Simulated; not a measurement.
# Si on a two-dimensional sheet of InSb of the honeycomb type: a line through an energy map

One line of a two-coordinate grid on Si on a two-dimensional sheet of InSb of the honeycomb type (2 atoms of substrate and one adsorbate in a 1 × 1 cell): position of Si3 along the first surface vector, from above In1 is varied, at position of Si3 along the second surface vector, from above In1 = 0.222.

Program: an electronic-structure code. Level of theory: DFT PBE+D3(BJ), scalar-relativistic, plane waves, PAW. These are calculated values, not measurements.

9 further runs of the same task are left out: 9 set aside as unsound or not needed. Runs told in other sessions of the task aren't counted.

## Step 1: Starting point

The structure is trigonal, space group P3m1 (No. 156). The conventional cell has a = 4.645 Å, b = 4.645 Å, c = 17.875 Å, α = 90.00°, β = 90.00°, γ = 120.00°. In (site symmetry 3m) has 3 Sb at 2.79 Å in its first shell of neighbours. Around Sb (site symmetry 3m) lie 3 In at 2.79 Å.

Structure file:

```xyz
2
Lattice="4.6453 0.0000 0.0000 -2.3227 4.0230 0.0000 0.0000 0.0000 17.8746" Properties=species:S:1:pos:R:3 pbc="T T T"
In    0.0000    2.6820    4.7746
Sb    2.3227    1.3410    4.0000
```

This is the clean substrate in the cell of the map, relaxed beforehand with the same method.

## Step 2: Plan of the line

Atoms count from 1 in the order of the input.

Si is moved over the surface cell at a fixed height above a rigid substrate; the origin of the map has the adsorbate above In1; the height is held at 2.50 Å.

- position of Si3 along the first surface vector, from above In1: 9 values from 0.000 to 0.889, periodic
- position of Si3 along the second surface vector, from above In1: 9 values from 0.000 to 0.889, periodic

Nothing else is relaxed. Points are written as (first, second).

The two vectors of the plane (Å): (4.645, 0.000, 0.000); (-2.323, 4.023, 0.000).

## Step 3: Point (0/9, 2/9) of the map's two axes

A dipole layer in the vacuum cancels the field that periodic copies would set up if the slab's two faces differ.

Input file input.yaml:

```yaml
crystal:
  lattice:
    - [4.6453220799, 0.0, 0.0]
    - [-2.32266104, 4.0229669299, 0.0]
    - [0.0, 0.0, 17.87455784]
  atoms:
    - { symbol: In, position: [0.3333333333, 0.6666666667, 0.2671147383] }
    - { symbol: Sb, position: [0.6666666667, 0.3333333333, 0.2237817593] }
    - { symbol: Si, position: [0.3333333333, 0.8888888889, 0.4069783379], spin: 2.0 }
basis:
  ecutwfc: 420
kpoints:
  mp_grid: { grid: [6, 6, 1] }
hamiltonian:
  xc: pbe
  pseudopotentials: { kind: paw, paw: { folder: soft_1 } }
  dispersion: d3bj
scf:
  occupations: { method: gaussian, width: 0.05 }
output:
  forces: true
  eigenvalues: true
  populations: true
magnetization:
  spin_polarized: true
efield:
  axis: 3
  dipole_correction: true
  ramp_width: 0.04
```

Started as:

```bash
$ dft run input.yaml --threads 1 --pin off --max-ram 3072MiB --backend cpu --events-out ev --progress --plain --runs-dir out
```

The program printed (excerpt; [...] marks lines left out):

```text
Warning: RAYON_NUM_THREADS=1 ignored (pool sized by the plan → 1); use --threads N
[...]
Pseudopotentials: kind: paw
Pseudopotential: In, paw, valence charge 13, recommended cutoff 420 eV (normal), <dir>
Pseudopotential: Sb, paw, valence charge 15, recommended cutoff 420 eV (normal), <dir>
Pseudopotential: Si, paw, valence charge 4, recommended cutoff 420 eV (normal), <dir>
Functional definition: PBE
[...]
Crystal: 3 atoms, lattice volume = 334.039 Å³
Basis set: ecut = 420 eV, 6533 PW (Γ), exchange–correlation on 64×64×240 points (8 copies of the dense FFT grid, shifted against one another)
Bands: 21, of which v1, the nominal top of the filled ones, is band 16 counted from 1 (15 counted from 0)
Symmetry: 1 space group operations
[...]
Entropy (-TS):   -0.003155 eV (-1.052 meV/atom)
Fermi energy:    -1.245494 eV
Dipole field:    D = -0.006192 V/Å  (p = -0.011430 e·Å, saw-weighted, corrected)
Work function:   Φ+ = 4.4192 eV   Φ− = 4.3086 eV
Levels:          The Fermi level and band energies are counted from a zero that moves with the ramp; work functions are not
[...]
--- Forces (eV/Å), atoms counted from 1 ---
  atom   1  In     0.04029600    -0.16225386     0.79209102
  atom   2  Sb    -0.16733201    -0.05193326     0.03237693
  atom   3  Si     0.12704000     0.21419469    -0.82445596
[...]
--- Band table (eV; the first three rows and the last of 40) ---
[... band rows left out ...]
[...]
--- Löwdin populations: 3 sites ---
  site symbol       q [e]    m [muB]
     0     In     13.0617    -0.0059
     1     Sb     14.8926     0.0149
     2     Si      3.9548     0.2845
  spilling = 0.002839 (of n_electrons = 32.000000)
```

Wall time 73 s (1 thread of Arm Neoverse V1, shared host); peak memory 0.58 GiB.

Read from this run: work function 4.42 eV (top face), 4.31 eV (bottom face); dipole along +c -0.011 e·Å per cell.

## Step 4: Grid point (1/9, 2/9) of the map's two axes

input.yaml: that of step 3 with these lines changed.

```diff
@@ -8,3 +8,3 @@
     - { symbol: Sb, position: [0.6666666667, 0.3333333333, 0.2237817593] }
-    - { symbol: Si, position: [0.3333333333, 0.8888888889, 0.4069783379], spin: 2.0 }
+    - { symbol: Si, position: [0.4444444444, 0.8888888889, 0.4069783379], spin: 2.0 }
 basis:
```

Started as:

```bash
$ dft run input.yaml --threads 1 --pin off --max-ram 3072MiB --backend cpu --events-out ev --progress --plain --runs-dir out
```

The program printed:

```text
Warning: RAYON_NUM_THREADS=1 ignored (pool sized by the plan → 1); use --threads N
Engine: dft, aarch64-unknown-linux-gnu
Pseudopotentials: kind: paw
Pseudopotential: In, paw, valence charge 13, recommended cutoff 420 eV (normal), <dir>
Pseudopotential: Sb, paw, valence charge 15, recommended cutoff 420 eV (normal), <dir>
Pseudopotential: Si, paw, valence charge 4, recommended cutoff 420 eV (normal), <dir>
Functional definition: PBE
  parameter kappa = 0.804
  parameter beta = 0.06672455060314922
  exchange = pbe_x(kappa = kappa, mu = beta*pi^2/3)
  correlation = pbe_c(beta = beta)
Crystal: 3 atoms, lattice volume = 334.039 Å³
Basis set: ecut = 420 eV, 6533 PW (Γ), exchange–correlation on 64×64×240 points (8 copies of the dense FFT grid, shifted against one another)
Bands: 21, of which v1, the nominal top of the filled ones, is band 16 counted from 1 (15 counted from 0)
Symmetry: 2 space group operations
k-points: 13 of 36 (time reversal used)
Non-local potential: In, projectors of the file, l = 0: 2, l = 1: 2, l = 2: 2, l = 3: 1
Non-local potential: Sb, projectors of the file, l = 0: 2, l = 1: 2, l = 2: 2, l = 3: 1
Non-local potential: Si, projectors of the file, l = 0: 2, l = 1: 2, l = 2: 1
PAW form: soft (Blöchl's): semilocal exchange-correlation on the pseudo side does not see the compensation charge
PAW one-centre angular grid: In, 590 points (default); XC on 64 Gauss nodes
PAW one-centre angular grid: Sb, 590 points (default); XC on 64 Gauss nodes
PAW one-centre angular grid: Si, 110 points (default); XC on 64 Gauss nodes
Initial density: superposition of atomic densities (neutral atoms: chi_scale 0, normalization atom)
Starting moments: Σ|m| = 2 μB on 1 of 3 sites
Initial wavefunctions: pseudopotential atomic-orbital guess
Functional: x = pbe(κ = 0.804, μ = 0.2195149727645171), c = pbe(β = 0.06672455060314922)
iter 1 solved again at ethr=2.95e-3 eV; its pass at ethr=3.10e-3 eV (dr2=9.44e-1 eV) is discarded
SCF iter   1: F=—  HF=-12715.248381 eV  |F-HF|=—  |Δ(HF+E_count)|=         —  Δρ=9.27e-3 (↑9.27e-3 ↓7.76e-3)  dr2=9.58e-1  dr2_m=1.22e-1  M=1.012 μB ∫|m|=1.136 μB  β_m=0.30  ethr=2.95e-3  p=-0.000 e·Å  D=-4.40e-7 V/Å  ΔV_dip=0.00 eV  dr2_dipole=1.01e-1  V_vac-E_F(+/−)=5.13/5.13 eV  ⟨swp⟩=1.0  Hψ=4084  notcnv=0
efield: sawtooth ramp at fractional position 0.7954 (placed from the atoms, in the widest stretch of the axis that holds none; the zero of the levels goes with the place), width 0.0400; the density the first Hamiltonian is built on has a dipole p = -0.000 e·Å; the dipole correction subtracts the counter field D = -4.40e-7 V/Å, which shifts the + side's vacuum level by +0.00 eV against the − side's; the planar-averaged density in the ramp window peaks in size at 6.1e-7 e/Å³
preconditioner: auto → Resta (q_TF=auto, 1.846 Å⁻¹)  ε∞=1.7  [insulator: Δε(μ)=0.091 eV  Ē_g=11.259 eV  σ=0.050 eV  W_gap=0.78  n_scr=40 (ndim 8)  ℏωp=9.5 eV  f_vac=0.592  D(μ)=1.65/eV (n_scr^D=4)  ε∞_Penn≈1.7  vacuum switching on, ρ_ref=9.2e-3 e/Å³]
spin=Collinear: Resta preconditioning applied to the charge; magnetization (m = ρ↑ − ρ↓) channel mixes plain (no charge-response kernel on spin).
SCF iter   2: F=—  HF=-12715.338834 eV  |F-HF|=—  |Δ(HF+E_count)|=   9.05e-2  Δρ=6.80e-3 (↑4.70e-3 ↓6.80e-3)  dr2=1.47e0  dr2_m=4.35e-2  M=1.072 μB ∫|m|=1.330 μB  β_m=0.30  ethr=2.95e-3  p=0.113 e·Å  D=6.10e-2 V/Å  ΔV_dip=-1.09 eV  dr2_dipole=5.19e-1  V_vac-E_F(+/−)=4.51/5.60 eV  ⟨swp⟩=3.5  Hψ=1001  notcnv=0  defer=8  κ⁻¹=1.0e0(r=1)
preconditioner: auto → LDOS  [metal: Δε(μ)=0.021 eV  Ē_g=11.128 eV  σ=0.050 eV  W_gap=0.23  n_scr=40 (ndim 8)  ℏωp=9.5 eV  f_vac=0.595  D(μ)=3.14/eV (n_scr^D=6)]
spin=Collinear: LDOS preconditioning applied to the charge; magnetization (m = ρ↑ − ρ↓) channel mixes plain (no charge-response kernel on spin).
SCF iter   3: F=—  HF=-12715.292837 eV  |F-HF|=—  |Δ(HF+E_count)|=   4.60e-2  Δρ=5.44e-3 (↑5.44e-3 ↓5.37e-3)  dr2=2.25e-1  dr2_m=4.92e-2  M=0.816 μB ∫|m|=0.991 μB  β_m=0.30  ethr=2.95e-3  p=0.029 e·Å  D=1.58e-2 V/Å  ΔV_dip=-0.28 eV  dr2_dipole=3.13e-4  V_vac-E_F(+/−)=4.83/5.11 eV  ⟨swp⟩=2.2  Hψ=780  notcnv=0  defer=15  κ⁻¹=5.4e-3(r=2)
SCF iter   4: F=—  HF=-12715.311271 eV  |F-HF|=—  |Δ(HF+E_count)|=   1.84e-2  Δρ=3.48e-3 (↑3.28e-3 ↓3.48e-3)  dr2=3.26e-2  dr2_m=3.02e-2  M=0.730 μB ∫|m|=0.912 μB  β_m=0.30  ethr=7.04e-4  p=0.011 e·Å  D=6.06e-3 V/Å  ΔV_dip=-0.11 eV  dr2_dipole=4.18e-3  V_vac-E_F(+/−)=4.66/4.76 eV  ⟨swp⟩=3.7  Hψ=1014  notcnv=0  defer=20  κ⁻¹=1.1e-3(r=3)
SCF iter   5: F=—  HF=-12715.340208 eV  |F-HF|=—  |Δ(HF+E_count)|=   2.89e-2  Δρ=2.69e-3 (↑2.69e-3 ↓2.49e-3)  dr2=9.95e-3  dr2_m=1.95e-2  M=0.689 μB ∫|m|=0.838 μB  β_m=0.30  ethr=1.02e-4  p=-0.006 e·Å  D=-3.24e-3 V/Å  ΔV_dip=0.06 eV  dr2_dipole=2.92e-4  V_vac-E_F(+/−)=4.64/4.58 eV  ⟨swp⟩=3.3  Hψ=935  notcnv=0  defer=21  κ⁻¹=3.9e-4(r=4)
SCF iter   6: F=—  HF=-12715.361829 eV  |F-HF|=—  |Δ(HF+E_count)|=   2.16e-2  Δρ=2.28e-3 (↑2.28e-3 ↓2.13e-3)  dr2=1.74e-3  dr2_m=1.46e-2  M=0.605 μB ∫|m|=0.752 μB  β_m=0.30  ethr=3.11e-5  p=-0.011 e·Å  D=-5.72e-3 V/Å  ΔV_dip=0.10 eV  dr2_dipole=8.51e-8  V_vac-E_F(+/−)=4.59/4.48 eV  ⟨swp⟩=2.0  Hψ=701  notcnv=0  defer=21  κ⁻¹=3.3e-5(r=5)
SCF iter   7: F=—  HF=-12715.379622 eV  |F-HF|=—  |Δ(HF+E_count)|=   1.78e-2  Δρ=2.05e-3 (↑2.05e-3 ↓1.91e-3)  dr2=9.66e-4  dr2_m=1.19e-2  M=0.514 μB ∫|m|=0.664 μB  β_m=0.30  ethr=5.45e-6  p=-0.014 e·Å  D=-7.62e-3 V/Å  ΔV_dip=0.14 eV  dr2_dipole=5.75e-5  V_vac-E_F(+/−)=4.58/4.44 eV  ⟨swp⟩=2.0  Hψ=743  notcnv=0  defer=20  κ⁻¹=3.3e-6(r=6)
SCF iter   8: F=—  HF=-12715.393462 eV  |F-HF|=—  |Δ(HF+E_count)|=   1.38e-2  Δρ=1.71e-3 (↑1.71e-3 ↓1.58e-3)  dr2=5.94e-4  dr2_m=8.26e-3  M=0.473 μB ∫|m|=0.610 μB  β_m=0.30  ethr=3.02e-6  p=-0.015 e·Å  D=-7.98e-3 V/Å  ΔV_dip=0.14 eV  dr2_dipole=2.69e-5  V_vac-E_F(+/−)=4.56/4.42 eV  ⟨swp⟩=2.0  Hψ=666  notcnv=0  defer=20  κ⁻¹=1.4e-6(r=7)
SCF iter   9: F=—  HF=-12715.403003 eV  |F-HF|=—  |Δ(HF+E_count)|=   9.54e-3  Δρ=1.39e-3 (↑1.39e-3 ↓1.22e-3)  dr2=8.26e-4  dr2_m=5.18e-3  M=0.458 μB ∫|m|=0.576 μB  β_m=0.30  ethr=1.86e-6  p=-0.015 e·Å  D=-8.06e-3 V/Å  ΔV_dip=0.14 eV  dr2_dipole=7.49e-5  V_vac-E_F(+/−)=4.55/4.40 eV  ⟨swp⟩=2.0  Hψ=711  notcnv=0  defer=20  κ⁻¹=3.7e-7(r=8)
SCF iter  10: F=—  HF=-12715.409487 eV  |F-HF|=—  |Δ(HF+E_count)|=   6.48e-3  Δρ=1.22e-3 (↑1.22e-3 ↓8.85e-4)  dr2=4.39e-3  dr2_m=3.33e-3  M=0.447 μB ∫|m|=0.546 μB  β_m=1.14  ethr=1.86e-6  p=-0.018 e·Å  D=-9.77e-3 V/Å  ΔV_dip=0.17 eV  dr2_dipole=9.98e-4  V_vac-E_F(+/−)=4.55/4.37 eV  ⟨swp⟩=2.0  Hψ=685  notcnv=0  defer=20
Mixer restart at iter 10: flushing history
spin-set hold released at iteration 10 (site moments contracting): the magnetisation degrees of freedom join the quasi-Newton model from the next iteration; the mixer history was flushed
SCF iter  11: F=—  HF=-12715.420272 eV  |F-HF|=—  |Δ(HF+E_count)|=   1.08e-2  Δρ=5.58e-4 (↑5.58e-4 ↓2.31e-4)  dr2=3.27e-3  dr2_m=4.27e-4  M=0.404 μB ∫|m|=0.448 μB  β_m=0.39  ethr=1.86e-6  p=-0.017 e·Å  D=-9.31e-3 V/Å  ΔV_dip=0.17 eV  dr2_dipole=7.21e-4  V_vac-E_F(+/−)=4.50/4.34 eV  ⟨swp⟩=3.3  Hψ=996  notcnv=0  defer=20
density mixer auto → msr1: a metal under ldos (density of states about μ 0.83 of a free-electron gas's, 40 screened modes)
SCF iter  12: F=—  HF=-12715.422027 eV  |F-HF|=—  |Δ(HF+E_count)|=   1.75e-3  Δρ=2.51e-4 (↑2.51e-4 ↓1.97e-4)  dr2=1.08e-3  dr2_m=9.88e-5  M=0.356 μB ∫|m|=0.386 μB  β_m=0.70  ethr=1.86e-6  p=-0.016 e·Å  D=-8.65e-3 V/Å  ΔV_dip=0.15 eV  dr2_dipole=2.02e-4  V_vac-E_F(+/−)=4.49/4.34 eV  ⟨swp⟩=2.8  Hψ=1052  notcnv=0  defer=20
SCF iter  13: F=—  HF=-12715.422243 eV  |F-HF|=—  |Δ(HF+E_count)|=   2.17e-4  Δρ=1.53e-4 (↑1.22e-4 ↓1.53e-4)  dr2=4.89e-5  dr2_m=5.16e-5  M=0.343 μB ∫|m|=0.373 μB  β_m=0.69  ethr=1.86e-6  p=-0.015 e·Å  D=-8.33e-3 V/Å  ΔV_dip=0.15 eV  dr2_dipole=6.31e-9  V_vac-E_F(+/−)=4.49/4.35 eV  ⟨swp⟩=2.0  Hψ=724  notcnv=0  defer=20
SCF iter  14: F=—  HF=-12715.422406 eV  |F-HF|=—  |Δ(HF+E_count)|=   1.63e-4  Δρ=6.47e-5 (↑5.84e-5 ↓6.47e-5)  dr2=1.77e-5  dr2_m=9.87e-6  M=0.349 μB ∫|m|=0.378 μB  β_m=0.84  ethr=1.53e-7  p=-0.016 e·Å  D=-8.51e-3 V/Å  ΔV_dip=0.15 eV  dr2_dipole=1.31e-6  V_vac-E_F(+/−)=4.50/4.35 eV  ⟨swp⟩=3.0  Hψ=973  notcnv=0  defer=20
SCF iter  15: F=—  HF=-12715.422454 eV  |F-HF|=—  |Δ(HF+E_count)|=   4.75e-5  Δρ=2.81e-5 (↑2.59e-5 ↓2.81e-5)  dr2=3.81e-6  dr2_m=1.69e-6  M=0.352 μB ∫|m|=0.381 μB  β_m=0.85  ethr=5.54e-8  p=-0.016 e·Å  D=-8.54e-3 V/Å  ΔV_dip=0.15 eV  dr2_dipole=2.21e-7  V_vac-E_F(+/−)=4.50/4.35 eV  ⟨swp⟩=2.8  Hψ=1031  notcnv=0  defer=20
SCF iter  16: F=—  HF=-12715.422466 eV  |F-HF|=—  |Δ(HF+E_count)|=   1.22e-5  Δρ=1.20e-5 (↑8.60e-6 ↓1.20e-5)  dr2=1.96e-7  dr2_m=3.07e-7  M=0.352 μB ∫|m|=0.381 μB  β_m=0.93  ethr=1.19e-8  p=-0.016 e·Å  D=-8.62e-3 V/Å  ΔV_dip=0.15 eV  dr2_dipole=6.12e-11  V_vac-E_F(+/−)=4.50/4.35 eV  ⟨swp⟩=3.0  Hψ=1024  notcnv=0  defer=20
SCF iter  17: F=—  HF=-12715.422468 eV  |F-HF|=—  |Δ(HF+E_count)|=   2.23e-6  Δρ=5.17e-6 (↑5.17e-6 ↓4.97e-6)  dr2=1.28e-7  dr2_m=6.25e-8  M=0.352 μB ∫|m|=0.382 μB  β_m=0.93  ethr=3.13e-10  p=-0.016 e·Å  D=-8.61e-3 V/Å  ΔV_dip=0.15 eV  dr2_dipole=7.07e-9  V_vac-E_F(+/−)=4.50/4.35 eV  ⟨swp⟩=12.2  Hψ=2893  notcnv=0
SCF iter  18: F=—  HF=-12715.422469 eV  |F-HF|=—  |Δ(HF+E_count)|=   5.70e-7  Δρ=2.11e-6 (↑2.01e-6 ↓2.11e-6)  dr2=3.17e-8  dr2_m=9.66e-9  M=0.352 μB ∫|m|=0.382 μB  β_m=0.92  ethr=3.13e-10  p=-0.016 e·Å  D=-8.60e-3 V/Å  ΔV_dip=0.15 eV  dr2_dipole=6.85e-9  V_vac-E_F(+/−)=4.50/4.35 eV  ⟨swp⟩=6.7  Hψ=2407  notcnv=0
SCF iter  19: F=—  HF=-12715.422469 eV  |F-HF|=—  |Δ(HF+E_count)|=   6.94e-8  Δρ=1.13e-6 (↑8.71e-7 ↓1.13e-6)  dr2=4.98e-9  dr2_m=2.48e-9  M=0.351 μB ∫|m|=0.382 μB  β_m=0.96  ethr=9.89e-11  p=-0.016 e·Å  D=-8.60e-3 V/Å  ΔV_dip=0.15 eV  dr2_dipole=4.81e-11  V_vac-E_F(+/−)=4.50/4.35 eV  ⟨swp⟩=5.8  Hψ=1958  notcnv=0
SCF iter  20: F=—  HF=-12715.422469 eV  |F-HF|=—  |Δ(HF+E_count)|=   1.71e-8  Δρ=5.98e-7 (↑5.98e-7 ↓5.09e-7)  dr2=1.79e-9  dr2_m=6.61e-10  M=0.351 μB ∫|m|=0.382 μB  β_m=0.90  ethr=1.56e-11  p=-0.016 e·Å  D=-8.59e-3 V/Å  ΔV_dip=0.15 eV  dr2_dipole=1.43e-11  V_vac-E_F(+/−)=4.50/4.35 eV  ⟨swp⟩=4.7  Hψ=1927  notcnv=0
SCF iter  21: F=—  HF=-12715.422469 eV  |F-HF|=—  |Δ(HF+E_count)|=   4.45e-9  Δρ=2.93e-7 (↑2.72e-7 ↓2.93e-7)  dr2=1.35e-10  dr2_m=2.21e-10  M=0.351 μB ∫|m|=0.382 μB  β_m=0.95  ethr=5.58e-12  p=-0.016 e·Å  D=-8.59e-3 V/Å  ΔV_dip=0.15 eV  dr2_dipole=3.55e-12  V_vac-E_F(+/−)=4.50/4.35 eV  ⟨swp⟩=4.7  Hψ=1716  notcnv=0
SCF iter  22: F=—  HF=-12715.422469 eV  |F-HF|=—  |Δ(HF+E_count)|=   1.60e-9  Δρ=1.30e-7 (↑1.21e-7 ↓1.30e-7)  dr2=3.90e-11  dr2_m=4.16e-11  M=0.351 μB ∫|m|=0.382 μB  β_m=0.97  ethr=1.00e-12  p=-0.016 e·Å  D=-8.59e-3 V/Å  ΔV_dip=0.15 eV  dr2_dipole=1.84e-13  V_vac-E_F(+/−)=4.50/4.35 eV  ⟨swp⟩=3.4  Hψ=1375  notcnv=0
SCF iter  23: F=-12715.422469 eV  HF=-12715.422469 eV  |F-HF|=0.00e0  |Δ(HF+E_count)|=  3.51e-10  Δρ=5.47e-8 (↑5.47e-8 ↓4.25e-8)  dr2=1.82e-11  dr2_m=4.31e-12  M=0.351 μB ∫|m|=0.382 μB  ethr=1.00e-12  p=-0.016 e·Å  D=-8.59e-3 V/Å  ΔV_dip=0.15 eV  dr2_dipole=4.05e-13  V_vac-E_F(+/−)=4.50/4.35 eV  ⟨swp⟩=3.3  Hψ=1306  notcnv=0
SCF 1 converged in 23 iterations: F = -12715.422469 eV  dr2 = 1.82e-11
SCF converged after 23 iterations
Magnetization: 0.3513 μB (16.1757 up, 15.8243 down)
Absolute magnetization: 0.3831 μB (∫|ρ↑−ρ↓|, with the PAW one-centre terms)
Spin contamination: 0.0326 ħ² per cell (⟨S²⟩ above its minimum at these occupations)
Per-site moments (μB) at R_I (Å): [(-9.629259095310703e-5, 1.0952028706710657), (0.009182374616637325, 1.1515287219861563), (0.12670321992045497, 1.0952028706710657)]
Free energy (F): -12715.422469 eV
Harris-Foulkes:  -12715.422469 eV  (|F-HF|=0.00e0)
Internal energy: -12715.420374 eV  (E = F + TS)
E sigma→0 (E₀):  -12715.421421 eV
Entropy (-TS):   -0.002095 eV (-0.698 meV/atom)
Fermi energy:    -1.303812 eV
Dipole field:    D = -0.008589 V/Å  (p = -0.015855 e·Å, saw-weighted, corrected)
Work function:   Φ+ = 4.5039 eV   Φ− = 4.3504 eV
Levels:          The Fermi level and band energies are counted from a zero that moves with the ramp; work functions are not
--- Per-component energies (eV) ---
  E_band       = -522.388708
  E_kinetic    = 414.634261
  E_local      = -12427.307191  (includes V_loc(G=0)·N_el)
  E_nonlocal   = 739.544736
  E_hartree    = 5804.095781
  E_xc         = -293.383133
  E_vxc        = -221.081765  (∫ρ·V_xc dr)
  E_paw        = -9263.971223  (= ΣΔE_a)
  E_vpaw       = -636.120083  (= ΣTr[D̂ρ^β])
  E_aug_tail   = 0.000321  (compensation charges beyond the density's cutoff)
  E_efield     = 0.000068  (sawtooth field / dipole correction)
  E_vefield    = -0.250880  (∫n·V_field dr)
  E_ewald      = 2311.518137
  E_disp       = -0.552132  (pairwise vdW)
  E_smearing   = -0.002095  (= −TS)
  E_closure    = -0.000000  (closes the sum)
  Σ components = -12715.422469   (vs F -12715.422469, Δ=0.00e0)
--- Forces (eV/Å), atoms counted from 1 ---
  atom   1  In     0.00000000    -0.25568614     0.59458155
  atom   2  Sb     0.00000000    -0.06920405     0.04315946
  atom   3  Si    -0.00000000     0.32489111    -0.63773558
  max |Σ_I F_I| component: 5.43e-6 eV/Å
--- Band table (eV; the first three rows and the last of 26) ---
  k-point 0 ↑: bands = ["-30.0520", "-30.0315", "-30.0304", "-29.9857", "-29.9730", "-15.7634", "-15.7422", "-15.7340", "-15.6609", "-15.6382", "-11.3605", "-8.4659", "-4.1776", "-2.0783", "-1.9182", "-1.4287", "-0.5675", "-0.5675", "-0.0314", "2.0729", "2.4786"]
  k-point 1 ↑: bands = ["-30.0521", "-30.0314", "-30.0303", "-29.9855", "-29.9731", "-15.7713", "-15.7342", "-15.7320", "-15.6599", "-15.6390", "-11.1537", "-8.4150", "-4.5726", "-3.1397", "-2.3345", "-1.2703", "-0.5622", "-0.5442", "0.3867", "2.2280", "2.7961"]
  k-point 2 ↑: bands = ["-30.0524", "-30.0311", "-30.0300", "-29.9850", "-29.9732", "-15.7871", "-15.7291", "-15.7181", "-15.6570", "-15.6407", "-10.6056", "-8.4164", "-5.7853", "-3.2132", "-2.9164", "-1.9372", "-0.7606", "-0.6821", "0.2926", "2.6765", "3.4924"]
  k-point 12 ↓: bands = ["-30.0500", "-30.0306", "-30.0267", "-29.9836", "-29.9690", "-15.7955", "-15.7295", "-15.6946", "-15.6601", "-15.6474", "-10.2653", "-8.1615", "-6.2380", "-3.8171", "-2.7002", "-1.9492", "-1.1706", "-0.3560", "1.5189", "2.2790", "3.5277"]
--- Löwdin populations: 3 sites ---
  site symbol       q [e]    m [muB]
     0     In     13.0581    -0.0060
     1     Sb     14.8914     0.0208
     2     Si      3.9563     0.3343
  spilling = 0.002941 (of n_electrons = 32.000000)
```

Wall time 45 s (1 thread of Arm Neoverse V1, shared host); peak memory 0.53 GiB.

This gives work function 4.50 eV (top face), 4.35 eV (bottom face); dipole along +c -0.016 e·Å per cell.

[end of part 1 of 4]
